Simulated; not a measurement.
**IrRu3: what a guessed cell relaxes into**

The task: take a trial cell of IrRu3 to zero force and stress.

Program: an electronic-structure code. Level of theory: DFT PBE, scalar-relativistic, plane waves, PAW. These are calculated values, not measurements.

### Step 1. Starting point

It takes space group P-6m2 (No. 187, hexagonal). Conventional cell: a = 3.245 Å, b = 3.245 Å, c = 5.764 Å, α = 90.00°, β = 90.00°, γ = 120.00°. Around Ru (site symmetry mm2) lie 4 Ru at 1.59 to 1.65 Å and 2 Ir at 1.62 Å. Around Ir (site symmetry -6m2) lie 6 Ru at 1.62 Å.

Structure file:

```cif
data_structure
_symmetry_space_group_name_H-M 'P 1'
_symmetry_Int_Tables_number 1
_cell_length_a 3.2453
_cell_length_b 3.2453
_cell_length_c 5.7638
_cell_angle_alpha 90.000
_cell_angle_beta 90.000
_cell_angle_gamma 120.000
_cell_volume 52.57
loop_
_atom_site_label
_atom_site_type_symbol
_atom_site_fract_x
_atom_site_fract_y
_atom_site_fract_z
_atom_site_occupancy
Ru1 Ru 0.16346 0.83654 0.50000 1
Ru2 Ru 0.16346 0.32693 0.50000 1
Ru3 Ru 0.67307 0.83654 0.50000 1
Ir1 Ir 0.66667 0.33333 0.50000 1
```

Recipe of the guess: random cell by space group and Wyckoff sites (P-6m2, No. 187). Lengths come from tabulated atomic sizes and are only a guess.

### Step 2. Probe: one point on a coarse mesh

Input file input.yaml:

```yaml
crystal:
  lattice:
    - [3.2453059, 0.0, 0.0]
    - [-1.62265295, 2.81051736, 0.0]
    - [0.0, 0.0, 5.76383573]
  atoms:
    - { symbol: Ru, position: [0.16346292, 0.83653708, 0.5] }
    - { symbol: Ru, position: [0.16346292, 0.32692583, 0.5] }
    - { symbol: Ru, position: [0.67307417, 0.83653708, 0.5] }
    - { symbol: Ir, position: [0.66666667, 0.33333333, 0.5] }
basis:
  ecutwfc: 420
kpoints:
  mp_grid: { grid: [6, 6, 4] }
hamiltonian:
  xc: pbe
scf:
  occupations: { method: gaussian, width: 0.1 }
  lower_state_search: "off"
output:
  forces: true
  stress: true
  eigenvalues: true
```

Started as:

```bash
$ dft run input.yaml --threads 1 --pin off --max-ram 2560MiB --backend cpu --events-out ev --progress --plain --runs-dir out
```

The session goes on with these runs: a loose first relaxation; another rough relaxation; spin check on a coarse mesh; full relaxation.

**Question.** What will these runs give? Wanted: conventional cell; volume; energy over the elements; gap on the mesh.

As calculated:

```
                              quantity                                                                       value
symmetry at the end (tolerance 0.05 Å)                                                space group P6/mmm (No. 191)
                     conventional cell  a = 5.305 Å, b = 5.305 Å, c = 2.508 Å, α = 90.00°, β = 90.00°, γ = 120.00°
                                volume                                                               15.28 Å³/atom
              energy over the elements                                                               +0.78 eV/atom
                       gap on the mesh                                                                none (metal)
```

What this shows: The symmetry goes from space group P-6m2 (No. 187) to space group P6/mmm (No. 191), and the volume per atom grows by 16.3 % from the first guess. With a positive formation energy it can't be a ground state. No finished test with a distortion of lower symmetry is shown, so the end may be a saddle point. Spin-orbit coupling is left out for Ir. Where forces pass 15 eV/Å atoms stand far too close, the PAW spheres overlap strongly and those numbers are rough. Other magnetic orders were not searched.

Wall-clock times with 4 atoms in the input, where recorded: PBE single point (2 runs), 6.3 to 6.4 s each; PBE cell relaxation (3 runs), 6 to 66 s each. They ran on one thread of AMD EPYC 9R45 (Zen 5). This isn't a like-for-like benchmark. The hosts were shared with other jobs. The program was a development build.
